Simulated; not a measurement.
# Bi: one candidate structure

Aim: relax Bi from this start, F type (C2/m, No. 12), and see where it ends.

Program: an electronic-structure code. Level of theory: DFT PBE, scalar-relativistic, plane waves, PAW. These are calculated values, not measurements.

## Step 1: The starting structure

It takes space group C2/m (No. 12, monoclinic). Conventional cell: a = 7.449 Å, b = 4.442 Å, c = 9.865 Å, α = 90.00°, β = 102.17°, γ = 90.00°. Bi (site symmetry m) has 1 Bi at 1.95 Å as nearest neighbours. Bi (site symmetry m) has 1 Bi at 1.96 Å as nearest neighbours.

Coordinates:

```xyz
4
Lattice="3.7244 -2.2211 0.0000 3.7244 2.2211 0.0000 -2.0803 0.0000 9.6429" Properties=species:S:1:pos:R:3 pbc="T T T"
Bi    0.1682    0.0000    0.9604
Bi    5.2003    0.0000    8.6825
Bi    2.5135    0.0000    5.7857
Bi    2.8551    0.0000    3.8572
```

## Step 2: Quick check of gap, pressure and forces

Contents of input.yaml:

```yaml
crystal:
  lattice:
    - [3.7244255458, -2.2211119618, 0.0]
    - [3.7244255458, 2.2211119618, 0.0]
    - [-2.0802745027, 0.0, 9.6429034088]
  atoms:
    - { symbol: Bi, position: [0.0504, 0.0504, 0.0996] }
    - { symbol: Bi, position: [0.9496, 0.9496, 0.9004] }
    - { symbol: Bi, position: [0.505, 0.505, 0.6] }
    - { symbol: Bi, position: [0.495, 0.495, 0.4] }
basis:
  ecutwfc: 420
kpoints:
  mp_grid: { grid: [6, 6, 2] }
hamiltonian:
  xc: pbe
scf:
  occupations: { method: gaussian, width: 0.1 }
  lower_state_search: "off"
output:
  forces: true
  stress: true
  eigenvalues: true
```

Output, cut to the lines that bear on the results:

```text
[...]
SCF converged after 7 iterations
Free energy (F): -49563.525912 eV
[...]
E sigma→0 (E₀):  -49563.520105 eV
Entropy (-TS):   -0.011613 eV (-2.903 meV/atom)
Fermi energy:    8.402041 eV
[...]
--- Forces (eV/Å), atoms counted from 1 ---
  atom   1  Bi     7.19966328     0.00000000    40.80987197
  atom   2  Bi    -7.19966328    -0.00000000   -40.80987197
  atom   3  Bi    -6.90735362     0.00000000    39.60213272
  atom   4  Bi     6.90735362    -0.00000000   -39.60213272
[...]
--- Stress (GPa, compression-positive) ---
        6.607941       0.000000       0.034891
        0.000000       1.558933       0.000000
        0.034888       0.000000     154.506413
  P = ⅓ Tr σ = 54.2244 GPa (542.244 kbar)
--- Band table (eV; the first three rows and the last of 26) ---
[...]
```

Run time: 6 s. Hardware: 1 thread of an x86-64 CPU, shared host; peak memory 0.48 GiB.

The probe gives pressure 54.2 GPa, largest force 41.44 eV/Å, gap on this mesh none (metal). With stress or forces this large, a rough relaxation on a coarse mesh goes ahead of the careful one.

## Step 3: A loose first relaxation

input.yaml: that of step 2 with these lines changed.

```diff
@@ -13,3 +13,3 @@
 kpoints:
-  mp_grid: { grid: [6, 6, 2] }
+  mp_grid: { grid: [4, 4, 2] }
 hamiltonian:
@@ -23 +23,6 @@
   eigenvalues: true
+relax:
+  adjacent_minimum: "off"
+  f_tol: 0.04
+  max_steps: 70
+  cell: { stress_tol: 0.4 }
```

Output:

```text
Warning: RAYON_NUM_THREADS=1 ignored (pool sized by the plan → 1); use --threads N
Engine: dft, x86_64-unknown-linux-gnu
Pseudopotentials: kind: paw
Pseudopotential: Bi, paw, valence charge 15, recommended cutoff 420 eV (normal), Bi.paw
Functional definition: PBE
  parameter kappa = 0.804
  parameter beta = 0.06672455060314922
  exchange = pbe_x(kappa = kappa, mu = beta*pi^2/3)
  correlation = pbe_c(beta = beta)
Crystal: 4 atoms, lattice volume = 159.539 Å³
Basis set: ecut = 420 eV, 3117 PW (Γ), exchange–correlation on 60×60×144 points (8 copies of the dense FFT grid, shifted against one another)
Bands: 36, of which v1, the nominal top of the filled ones, is band 30 counted from 1 (29 counted from 0)
Symmetry: 4 space group operations
Space group: C2/m (ITA 12), of the structure as read, at distance tolerance 5.4e-5 Å
k-points: 14 of 32
Non-local potential: Bi, projectors of the file, l = 0: 2, l = 1: 2, l = 2: 2, l = 3: 2
PAW form: soft (Blöchl's): semilocal exchange-correlation on the pseudo side does not see the compensation charge
PAW one-centre angular grid: Bi, 590 points (default); XC on 64 Gauss nodes
Initial density: superposition of atomic densities (neutral atoms: chi_scale 0, normalization atom), corrected by the library's trained network
Initial wavefunctions: pseudopotential atomic-orbital guess
Functional: x = pbe(κ = 0.804, μ = 0.2195149727645171), c = pbe(β = 0.06672455060314922)
SCF iter   1: F=—  HF=-49563.478666 eV  |F-HF|=—  |Δ(HF+E_count)|=         —  Δρ=5.05e-3  dr2=3.59e-2  ethr=1.77e-3  ⟨swp⟩=8.7  Hψ=2555  notcnv=0
preconditioner: auto → LDOS  [metal: Δε(μ)=0.050 eV  Ē_g=6.578 eV  σ=0.100 eV  W_gap=0.27  n_scr=34 (ndim 8)  ℏωp=11.8 eV  f_vac=0.010  D(μ)=3.03/eV (n_scr^D=20)  β→1.0]
SCF iter   2: F=—  HF=-49563.484345 eV  |F-HF|=—  |Δ(HF+E_count)|=   5.68e-3  Δρ=2.77e-3  dr2=1.59e-2  ethr=5.99e-5  ⟨swp⟩=2.0  Hψ=1102  notcnv=0  defer=18
SCF iter   3: F=—  HF=-49563.479167 eV  |F-HF|=—  |Δ(HF+E_count)|=   5.18e-3  Δρ=8.11e-4  dr2=1.54e-3  ethr=2.65e-5  ⟨swp⟩=2.0  Hψ=909  notcnv=0  defer=18
SCF iter   4: F=—  HF=-49563.479015 eV  |F-HF|=—  |Δ(HF+E_count)|=   1.52e-4  Δρ=1.92e-4  dr2=9.79e-5  ethr=2.56e-6  ⟨swp⟩=2.0  Hψ=908  notcnv=0  defer=18
SCF iter   5: F=—  HF=-49563.479049 eV  |F-HF|=—  |Δ(HF+E_count)|=   3.46e-5  Δρ=6.02e-5  dr2=7.51e-6  ethr=1.63e-7  ⟨swp⟩=2.2  Hψ=855  notcnv=0  defer=18
SCF iter   6: F=—  HF=-49563.479054 eV  |F-HF|=—  |Δ(HF+E_count)|=   5.23e-6  Δρ=1.64e-5  dr2=6.80e-7  ethr=1.25e-8  ⟨swp⟩=2.0  Hψ=911  notcnv=0  defer=18
SCF iter   7: F=-49563.479055 eV  HF=-49563.479055 eV  |F-HF|=1.04e-8  |Δ(HF+E_count)|=   1.48e-7  Δρ=4.42e-6  dr2=6.45e-8  ethr=1.67e-10  ⟨swp⟩=12.1  Hψ=2786  notcnv=0
SCF 1 converged in 7 iterations: F = -49563.479055 eV  dr2 = 6.45e-8
relax step   1: F+E_penalty+E_count = -49563.47905450 eV  Δ(F+E_penalty+E_count) = +0.000e0 eV  max|allowed force component| = 4.078e1 eV/Å  Δτ_max = 0.0000 Å  P = +54.349 GPa  Ω = 159.539 Å³  (7 SCF iters, dr2 threshold 1.00e-7 eV, accepted)
[... from here on, the SCF cycles and remarks between the steps are left out ...]
relax step   2: F+E_penalty+E_count = -49581.03276772 eV  Δ(F+E_penalty+E_count) = -1.755e1 eV  max|allowed force component| = 7.484e0 eV/Å  Δτ_max = 0.1996 Å  P = +10.094 GPa  Ω = 163.808 Å³  energy of the carried Pulay correction = -1.757e-3 eV  (9 SCF iters, dr2 threshold 4.00e-7 eV, accepted)
relax step   3: F+E_penalty+E_count = -49582.80958241 eV  Δ(F+E_penalty+E_count) = -1.777e0 eV  max|allowed force component| = 4.657e0 eV/Å  Δτ_max = 0.2000 Å  P = +4.408 GPa  Ω = 161.302 Å³  energy of the carried Pulay correction = -7.312e-4 eV  (7 SCF iters, dr2 threshold 4.00e-7 eV, accepted)
relax step   4: F+E_penalty+E_count = -49584.19539328 eV  Δ(F+E_penalty+E_count) = -1.386e0 eV  max|allowed force component| = 2.010e0 eV/Å  Δτ_max = 0.1954 Å  P = +0.075 GPa  Ω = 157.532 Å³  energy of the carried Pulay correction = +8.425e-4 eV  (7 SCF iters, dr2 threshold 4.00e-7 eV, accepted)
relax step   5: F+E_penalty+E_count = -49584.73255060 eV  Δ(F+E_penalty+E_count) = -5.372e-1 eV  max|allowed force component| = 8.781e-1 eV/Å  Δτ_max = 0.1930 Å  P = -1.255 GPa  Ω = 153.944 Å³  energy of the carried Pulay correction = +2.375e-3 eV  (7 SCF iters, dr2 threshold 4.00e-7 eV, accepted)
relax step   6: F+E_penalty+E_count = -49585.03659702 eV  Δ(F+E_penalty+E_count) = -3.040e-1 eV  max|allowed force component| = 8.356e-1 eV/Å  Δτ_max = 0.1235 Å  P = +0.634 GPa  Ω = 154.043 Å³  energy of the carried Pulay correction = +2.333e-3 eV  (7 SCF iters, dr2 threshold 4.00e-7 eV, accepted)
relax step   7: F+E_penalty+E_count = -49585.21716658 eV  Δ(F+E_penalty+E_count) = -1.806e-1 eV  max|allowed force component| = 6.170e-1 eV/Å  Δτ_max = 0.1099 Å  P = +1.493 GPa  Ω = 154.440 Å³  energy of the carried Pulay correction = +2.161e-3 eV  (6 SCF iters, dr2 threshold 4.00e-7 eV, accepted)
relax step   8: F+E_penalty+E_count = -49585.65799788 eV  Δ(F+E_penalty+E_count) = -4.408e-1 eV  max|allowed force component| = 3.861e-1 eV/Å  Δτ_max = 0.2000 Å  P = +1.540 GPa  Ω = 163.551 Å³  energy of the carried Pulay correction = -1.652e-3 eV  (7 SCF iters, dr2 threshold 4.00e-7 eV, accepted)
relax step   9: F+E_penalty+E_count = -49585.87736748 eV  Δ(F+E_penalty+E_count) = -2.194e-1 eV  max|allowed force component| = 2.457e-1 eV/Å  Δτ_max = 0.1961 Å  P = +0.276 GPa  Ω = 174.077 Å³  energy of the carried Pulay correction = -5.799e-3 eV  (7 SCF iters, dr2 threshold 4.00e-7 eV, accepted)
relax step  10: F+E_penalty+E_count = -49585.92302621 eV  Δ(F+E_penalty+E_count) = -4.566e-2 eV  max|allowed force component| = 1.175e-1 eV/Å  Δτ_max = 0.2000 Å  P = -0.925 GPa  Ω = 175.103 Å³  energy of the carried Pulay correction = -6.190e-3 eV  (6 SCF iters, dr2 threshold 4.00e-7 eV, accepted)
relax step  11: F+E_penalty+E_count = -49585.98524056 eV  Δ(F+E_penalty+E_count) = -6.221e-2 eV  max|allowed force component| = 8.209e-2 eV/Å  Δτ_max = 0.1934 Å  P = -0.829 GPa  Ω = 170.741 Å³  energy of the carried Pulay correction = -4.514e-3 eV  (6 SCF iters, dr2 threshold 4.00e-7 eV, accepted)
relax step  12: F+E_penalty+E_count = -49586.07417947 eV  Δ(F+E_penalty+E_count) = -8.894e-2 eV  max|allowed force component| = 7.713e-2 eV/Å  Δτ_max = 0.1961 Å  P = -0.182 GPa  Ω = 162.961 Å³  energy of the carried Pulay correction = -1.412e-3 eV  (6 SCF iters, dr2 threshold 4.00e-7 eV, accepted)
relax step  13: F+E_penalty+E_count = -49586.10392709 eV  Δ(F+E_penalty+E_count) = -2.975e-2 eV  max|allowed force component| = 2.711e-1 eV/Å  Δτ_max = 0.0775 Å  P = +0.677 GPa  Ω = 156.136 Å³  energy of the carried Pulay correction = +1.435e-3 eV  (6 SCF iters, dr2 threshold 4.00e-7 eV, accepted)
relax step  14: F+E_penalty+E_count = -49586.10932909 eV  Δ(F+E_penalty+E_count) = -5.402e-3 eV  max|allowed force component| = 3.031e-1 eV/Å  Δτ_max = 0.1930 Å  P = +0.796 GPa  Ω = 154.270 Å³  energy of the carried Pulay correction = +2.234e-3 eV  (6 SCF iters, dr2 threshold 4.00e-7 eV, accepted)
relax step  15: F+E_penalty+E_count = -49586.14663740 eV  Δ(F+E_penalty+E_count) = -3.731e-2 eV  max|allowed force component| = 4.591e-2 eV/Å  Δτ_max = 0.2000 Å  P = +0.422 GPa  Ω = 151.338 Å³  energy of the carried Pulay correction = +3.511e-3 eV  (6 SCF iters, dr2 threshold 4.00e-7 eV, accepted)
relax step  16: F+E_penalty+E_count = -49586.15762017 eV  Δ(F+E_penalty+E_count) = -1.098e-2 eV  max|allowed force component| = 3.901e-2 eV/Å  Δτ_max = 0.0305 Å  P = +0.004 GPa  Ω = 153.092 Å³  energy of the carried Pulay correction = +2.745e-3 eV  (6 SCF iters, dr2 threshold 4.00e-7 eV, accepted)
relax step  17: F+E_penalty+E_count = -49586.16505137 eV  Δ(F+E_penalty+E_count) = -7.431e-3 eV  max|allowed force component| = 2.658e-2 eV/Å  Δτ_max = 0.0673 Å  P = -0.150 GPa  Ω = 153.771 Å³  energy of the carried Pulay correction = +2.450e-3 eV  (7 SCF iters, accepted)
relax step  18: F+E_penalty+E_count = -49586.17981106 eV  Δ(F+E_penalty+E_count) = -1.476e-2 eV  max|allowed force component| = 2.164e-2 eV/Å  Δτ_max = 0.0808 Å  P = -0.117 GPa  Ω = 153.954 Å³  energy of the carried Pulay correction = +2.371e-3 eV  (6 SCF iters, dr2 threshold 4.00e-7 eV, accepted)
relax step  19: F+E_penalty+E_count = -49586.19901022 eV  Δ(F+E_penalty+E_count) = -1.920e-2 eV  max|allowed force component| = 3.811e-2 eV/Å  Δτ_max = 0.0865 Å  P = -0.176 GPa  Ω = 153.689 Å³  energy of the carried Pulay correction = +2.486e-3 eV  (6 SCF iters, dr2 threshold 4.00e-7 eV, accepted)
relax step  20: F+E_penalty+E_count = -49586.24542357 eV  Δ(F+E_penalty+E_count) = -4.641e-2 eV  max|allowed force component| = 6.222e-2 eV/Å  Δτ_max = 0.1883 Å  P = -0.102 GPa  Ω = 152.540 Å³  energy of the carried Pulay correction = +2.985e-3 eV  (7 SCF iters, dr2 threshold 4.00e-7 eV, accepted)
relax step  21: F+E_penalty+E_count = -49586.28214419 eV  Δ(F+E_penalty+E_count) = -3.672e-2 eV  max|allowed force component| = 1.486e-1 eV/Å  Δτ_max = 0.1930 Å  P = +0.040 GPa  Ω = 150.238 Å³  energy of the carried Pulay correction = +3.996e-3 eV  (7 SCF iters, dr2 threshold 2.42e-7 eV, accepted)
relax step  22: F+E_penalty+E_count = -49586.30543251 eV  Δ(F+E_penalty+E_count) = -2.329e-2 eV  max|allowed force component| = 1.545e-1 eV/Å  Δτ_max = 0.1900 Å  P = +0.230 GPa  Ω = 147.520 Å³  energy of the carried Pulay correction = +5.209e-3 eV  (7 SCF iters, dr2 threshold 4.00e-7 eV, accepted)
relax step  23: F+E_penalty+E_count = -49586.20031068 eV  Δ(F+E_penalty+E_count) = +1.051e-1 eV  max|allowed force component| = 4.514e-1 eV/Å  Δτ_max = 0.1942 Å  P = +0.514 GPa  Ω = 147.381 Å³  energy of the carried Pulay correction = +5.272e-3 eV  (6 SCF iters, dr2 threshold 4.00e-7 eV, rejected (line search))
relax step  24: F+E_penalty+E_count = -49586.31686492 eV  Δ(F+E_penalty+E_count) = -1.143e-2 eV  max|allowed force component| = 4.803e-2 eV/Å  Δτ_max = 0.0467 Å  P = -0.041 GPa  Ω = 147.787 Å³  energy of the carried Pulay correction = +5.089e-3 eV  (8 SCF iters, accepted)
relax step  25: F+E_penalty+E_count = -49586.31696793 eV  Δ(F+E_penalty+E_count) = -1.030e-4 eV  max|allowed force component| = 3.790e-2 eV/Å  Δτ_max = 0.0207 Å  P = -0.019 GPa  Ω = 148.222 Å³  energy of the carried Pulay correction = +4.894e-3 eV  (5 SCF iters, dr2 threshold 1.44e-7 eV, accepted)
relax step  26: F+E_penalty+E_count = -49586.32303197 eV  Δ(F+E_penalty+E_count) = -6.064e-3 eV  max|allowed force component| = 3.753e-2 eV/Å  Δτ_max = 0.0000 Å  P = +0.032 GPa  Ω = 148.222 Å³  stress off target by 2.08e-1 GPa  SCF on the basis re-selected at this cell (its energy is not comparable with the rows above)  (6 SCF iters)
basis re-selected at this cell: Δ(F+E_penalty+E_count) = -6.064e-3 eV, ΔP = +0.051 GPa vs the last step (what re-selecting the basis moved, of the pressure what is left beyond the Pulay correction that the steps carried, after the strain that the cell walked since its last selection, with what the two solves' SCF thresholds leave and, on support functions, any second-order correction that the steps lacked; it is no measure of the basis error at this ecutwfc). The dense FFT grid was sized anew with the basis: this SCF ran on 32×32×64 points, the steps before it on 30×30×72, so part of this shift can come from that change (see relax.cell in the input reference). This SCF's stress stands 2.08e-1 GPa from its target on what of the cell is left free (relax.cell.stress_tol is 4.00e-1 GPa) and its largest allowed force component is 3.75e-2 eV/Å (relax.f_tol is 4.00e-2 eV/Å): within both
SCF converged after 6 iterations
Free energy (F): -49586.323032 eV
Harris-Foulkes:  -49586.323032 eV  (|F-HF|=2.18e-11)
Internal energy: -49586.316555 eV  (E = F + TS)
E sigma→0 (E₀):  -49586.319793 eV
Entropy (-TS):   -0.006477 eV (-1.619 meV/atom)
Fermi energy:    8.784855 eV
--- Per-component energies (eV) ---
  E_band       = -476.749694
  E_kinetic    = 1207.756189
  E_local      = -6401.710128  (includes V_loc(G=0)·N_el)
  E_nonlocal   = 2237.783668
  E_hartree    = 2099.461286
  E_xc         = -603.537050
  E_vxc        = -574.930523  (∫ρ·V_xc dr)
  E_paw        = -42652.952718  (= ΣΔE_a)
  E_vpaw       = -1144.570485  (= ΣTr[D̂ρ^β])
  E_aug_tail   = -0.001750  (compensation charges beyond the density's cutoff)
  E_ewald      = -5473.116053
  E_smearing   = -0.006477  (= −TS)
  E_closure    = -0.000000  (closes the sum)
  Σ components = -49586.323032   (vs F -49586.323032, Δ=0.00e0)
--- Forces (eV/Å), atoms counted from 1 ---
  atom   1  Bi    -0.00612809     0.00000000    -0.03752731
  atom   2  Bi     0.00612809     0.00000000     0.03752731
  atom   3  Bi    -0.00457941     0.00000000    -0.01498445
  atom   4  Bi     0.00457941     0.00000000     0.01498445
  max |Σ_I F_I| component: 8.67e-19 eV/Å
--- Stress (GPa, compression-positive) ---
        0.138455       0.000000      -0.114312
        0.000000      -0.061912      -0.000000
       -0.114312      -0.000000       0.020624
  P = ⅓ Tr σ = 0.0324 GPa (0.324 kbar)
--- Band table (eV; the first three rows and the last of 14) ---
  k-point 0: bands = ["-13.9040", "-13.8919", "-13.8467", "-13.8185", "-13.7678", "-13.7570", "-13.7476", "-13.7438", "-13.7310", "-13.7141", "-13.6299", "-13.6044", "-13.6028", "-13.6023", "-13.5878", "-13.5810", "-13.5598", "-13.5371", "-13.4779", "-13.4747", "-3.8351", "-2.7931", "-0.6544", "1.3771", "7.6367", "7.6687", "7.8985", "7.9644", "8.2205", "8.3740", "9.5962", "9.7586", "9.9754", "11.2127", "11.7538", "11.8437"]
[... 3 lines left out ...]
--- Relaxed structure (25 steps of the walk, 24 accepted, 1 SCFs on fresh bases) ---
  F+E_penalty+E_count = -49586.32303197 eV   max|allowed force component| = 3.753e-2 eV/Å   (the final SCF, on the basis selected at the relaxed cell)
  cell:  # Å, volume = 148.2217 Å³
    - [3.9044672667866047, -2.33735203076975, -0.580865083529142]
    - [3.9044672667866047, 2.33735203076975, -0.5808650835291422]
    - [-3.684753373903516, -2.162673542747819e-16, 8.66892183267569]
  atoms:
    - { symbol: Bi, position: [-0.22644843396168546, -0.22644843396168535, 0.15378030757195657] }
    - { symbol: Bi, position: [1.2264484339616855, 1.2264484339616852, 0.8462196924280431] }
    - { symbol: Bi, position: [0.7726718585888563, 0.7726718585888561, 0.6525733928546026] }
    - { symbol: Bi, position: [0.22732814141114402, 0.2273281414111439, 0.34742660714539747] }
```

Run time: 87 s. Hardware: 1 thread of an x86-64 CPU, shared host; peak memory 0.48 GiB.

Step by step:

| step | E - E(step 1) (eV/cell) | largest force component (eV/Å) | pressure (GPa) | volume (Å³) |
| --- | --- | --- | --- | --- |
| 1 | 0.0000 | 40.7841 | 54.35 | 159.54 |
| 2 | -17.5537 | 7.4841 | 10.09 | 163.81 |
| 3 | -19.3305 | 4.6572 | 4.41 | 161.30 |
| 4 | -20.7163 | 2.0099 | 0.07 | 157.53 |
| 5 | -21.2535 | 0.8781 | -1.26 | 153.94 |
| 6 | -21.5575 | 0.8356 | 0.63 | 154.04 |
| 7 | -21.7381 | 0.6170 | 1.49 | 154.44 |
| 8 | -22.1789 | 0.3861 | 1.54 | 163.55 |
| 9 | -22.3983 | 0.2457 | 0.28 | 174.08 |
| 10 | -22.4440 | 0.1175 | -0.92 | 175.10 |
| 11 | -22.5062 | 0.0821 | -0.83 | 170.74 |
| 12 | -22.5951 | 0.0771 | -0.18 | 162.96 |
| 13 | -22.6249 | 0.2711 | 0.68 | 156.14 |
| 14 | -22.6303 | 0.3031 | 0.80 | 154.27 |
| 15 | -22.6676 | 0.0459 | 0.42 | 151.34 |
| 16 | -22.6786 | 0.0390 | 0.00 | 153.09 |
| 17 | -22.6860 | 0.0266 | -0.15 | 153.77 |
| 18 | -22.7008 | 0.0216 | -0.12 | 153.95 |
| 19 | -22.7200 | 0.0381 | -0.18 | 153.69 |
| 20 | -22.7664 | 0.0622 | -0.10 | 152.54 |
| 21 | -22.8031 | 0.1486 | 0.04 | 150.24 |
| 22 | -22.8264 | 0.1545 | 0.23 | 147.52 |
| 23 | -22.7213 | 0.4514 | 0.51 | 147.38 |
| 24 | -22.8378 | 0.0480 | -0.04 | 147.79 |
| 25 | -22.8379 | 0.0379 | -0.02 | 148.22 |
| 26 | -22.8440 | 0.0375 | 0.03 | 148.22 |

Step 1 is the start. Step 26 repeats the geometry before it on a plane-wave basis chosen anew for that cell, so its energy need not be comparable with the rows above. The walk judges its steps with a correction for the finite basis (Pulay term) that this column leaves out, so accepted steps can climb here and lower ones be refused.

Lengths and angles in the start's conventional setting:

|  | before | after | change |
| --- | --- | --- | --- |
| a (Å) | 7.449 | 7.895 | +6.0 % |
| b (Å) | 4.442 | 4.675 | +5.2 % |
| c (Å) | 9.865 | 9.420 | -4.5 % |
| β (°) | 102.17 | 121.49 | +18.9 % |
| volume (Å³/atom) | 39.88 | 37.06 | -7.1 % |
| shortest distance (Å) | 1.950 | 3.055 | +56.7 % |
| space group (0.01 Å) | C2/m | C2/m | same |

Forces and stress were held to the start's 4 operations: a distortion of lower symmetry was not tested.

(Part 1 of 2 ends here.)
